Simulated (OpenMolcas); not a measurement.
# A workflow on F

We compute a series of 9 runs (ROHF/6-31G*, CASSCF(7,4)/6-31G*, CASPT2(7,4)/6-31G*, CASPT2[IPEA 0](7,4)/6-31G*, SC-NEVPT2(7,4)/6-31G*, PC-NEVPT2(7,4)/6-31G*, MC-PDFT[tPBE](7,4)/6-31G*, MC-PDFT[ftPBE](7,4)/6-31G*, and more) of F. 

The calculation is run with OpenMolcas 26.06.

70 further runs of the same task are left out: 70 set aside as unsound or not needed.

**1. A single-point energy at ROHF/6-31G(d) (spherical functions) (run 1)**

step1.inp

```
>>> EXPORT MOLCAS_PRINT=2

&GATEWAY
  BASLIB=$CurrDir
  COORD
  1
  bohr
  F      0.00000000     0.00000000     0.00000000
  BASIS=6-31Gs
  GROUP=NoSym

&SEWARD

&SCF
  UHF
  SPIN=2
  PRORBITALS=1

&RASSCF
  FILEORB=$Project.UnaOrb
  SPIN=2
  NACTEL=1 0 0
  INACTIVE=4
  RAS2=1
  OUTORBITALS=Canonical
  ORBLISTING=Few
```

The basis set 6-31G* is read from a file made from the Basis Set Exchange's data (not shown).

The run is started by

```bash
$ export MOLCAS_MEM=1860
$ pymolcas step1.inp > step1.log
```

What it wrote:

```text
--- Start Module: gateway ---
[...]
--- Stop Module: gateway /rc=_RC_ALL_IS_WELL_ ---
[...]
      Basis functions           14
[...]
--- Start Module: scf ---
[...]
       Convergence after   9 Iterations
[...]
::    Total SCF energy                                -99.3634120219
[...]
      Total spin, S                                     0.5013122723
[...]
--- Stop Module: scf /rc=_RC_ALL_IS_WELL_ ---
--- Start Module: rasscf ---
[...]
      Number of active orbitals                  1
[...]
      Spin quantum number                      0.5
[...]
      Active orbitals                            1
[...]
      Number of CSFs                             1
[...]
      Number of root(s) required                 1
[...]
      Convergence after  5 iterations
[...]
      printout of CI-coefficients larger than  0.05 for root  1
      energy=     -99.360261
      conf/sym  1     Coeff  Weight
             1  u   1.00000 1.00000
      Natural orbitals and occupation numbers for root  1
      sym 1:   1.000000
      ************************************************************************************************************************
      *                                                    Final results                                                     *
[...]
::    RASSCF root number  1 Total energy:    -99.36026111
[...]
      Total electronic charge=    9.000000
      Total            charge=   -0.000000
[...]
      Dipole Moment (debye):
      Origin of the operator (angstrom)=    0.0000    0.0000    0.0000
                   X=  3.6818E-16               Y=  9.2770E-16               Z=  6.3946E-16           Total=  1.1854E-15
      Quadrupole Moment (debye*angstrom):
[...]
--- Stop Module: rasscf /rc=_RC_ALL_IS_WELL_ ---
[...]
```

Run time: 1.4 s. Hardware: 1 thread of Intel Xeon 6975P-C (Granite Rapids), shared host; peak memory 0.37 GiB.

**2. The F atom: a single-point energy at CASSCF(7,4)/6-31G(d) (spherical functions) (run 2)**

step2.input

```
* F CASSCF

&GATEWAY
 BASLIB=$CurrDir
 COORD
 1
 bohr
 F      0.00000000     0.00000000     0.00000000
 BASIS=6-31Gs
 GROUP=NoSym

&SEWARD

&RASSCF
 FILEORB=$CurrDir/step1.RasOrb
 SPIN=2
 NACTEL=7 0 0
 INACTIVE=1
 RAS2=4
 ORBLISTING=Few
```

The basis set 6-31G* is read from a file made from the Basis Set Exchange's data (not shown).

Run the same way, it converges to -99.36026 Eh (log not shown).

Runs 3 to 6 aren't shown in full; the table further down has their settings and results.

**3. The F atom: a single-point energy at MC-PDFT[tPBE](7,4)/6-31G(d) (spherical functions) (run 7)**

step7.inp

```
* F MC-PDFT
>>> EXPORT MOLCAS_PRINT=2

&GATEWAY
  BasLib=$CurrDir
  Coord
  1
  bohr
  F      0.00000000     0.00000000     0.00000000
  Basis=6-31Gs
  Group=NoSym

&SEWARD

&RASSCF
  FileOrb=$CurrDir/step2.RasOrb
  Spin=2
  Nactel=7 0 0
  Inactive=1
  Ras2=4
  OrbListing=Few

&MCPDFT
  KSDFT=T:PBE
```

The basis set 6-31G* is read from a file made from the Basis Set Exchange's data (not shown).

Run the same way, it converges to -99.60330 Eh (log not shown).

Run 8 isn't shown in full; the table further down has it.

**4. The F atom: a single-point energy at MRCI(7,4)/6-31G(d) (spherical functions) (run 9)**

step9.input

```
&GATEWAY
BasLib=$CurrDir
Coord
1
bohr
F      0.00000000     0.00000000     0.00000000
Basis=6-31Gs
Group=NoSym
&SEWARD
&RASSCF
FileOrb=$CurrDir/step2.RasOrb
Spin=2
Nactel=7 0 0
Inactive=1
Ras2=4
OrbListing=Few
&MOTRA
LumOrb
Frozen=1
&GUGA
Electrons=7
Spin=2
Inactive=0
Active=4
CIAll=1
&MRCI
SDCI
```

The basis set 6-31G* is read from a file made from the Basis Set Exchange's data (not shown).

Run the same way, it converges to -99.49308 Eh (log not shown).

**5. The series**

```
run                                             level   active rule  inactive  energy (Eh)  dipole moment (D) of the reference  wall time
  1                 ROHF/6-31G* (spherical functions)             –         –   -99.360261                                0.00      1.4 s
  2          CASSCF(7,4)/6-31G* (spherical functions)  full valence         1   -99.360261                                0.00      1.1 s
  3          CASPT2(7,4)/6-31G* (spherical functions)  full valence         1   -99.487836                                0.00      1.4 s
  4  CASPT2[IPEA 0](7,4)/6-31G* (spherical functions)  full valence         1   -99.489791                                0.00      1.2 s
  5       SC-NEVPT2(7,4)/6-31G* (spherical functions)  full valence         1   -99.469539                                0.00      1.3 s
  6       PC-NEVPT2(7,4)/6-31G* (spherical functions)  full valence         1   -99.469854                                0.00      1.3 s
  7   MC-PDFT[tPBE](7,4)/6-31G* (spherical functions)  full valence         1   -99.603299                                0.00      1.5 s
  8  MC-PDFT[ftPBE](7,4)/6-31G* (spherical functions)  full valence         1   -99.634097                                0.00      1.2 s
  9            MRCI(7,4)/6-31G* (spherical functions)  full valence         1   -99.493076                                0.00      1.3 s
```

**6. Results**

| quantity | value |
| --- | --- |
| F atom, run 9: total energy | -99.49308 Eh |
| F atom, run 9: dipole moment (CASSCF density) | 0.00 D |

What this shows: Below the ROHF energy at the same shape and in the same basis (6-31G*): CASSCF(7,4) +0.0 mEh; CASPT2(7,4) -127.6 mEh; CASPT2[IPEA 0](7,4) -129.5 mEh; SC-NEVPT2(7,4) -109.3 mEh; PC-NEVPT2(7,4) -109.6 mEh; MRCI(7,4) -132.8 mEh. Active-space methods hold only the correlation inside their space unless a perturbation or CI step follows. All runs together took 12 s, the longest 1.5 s.
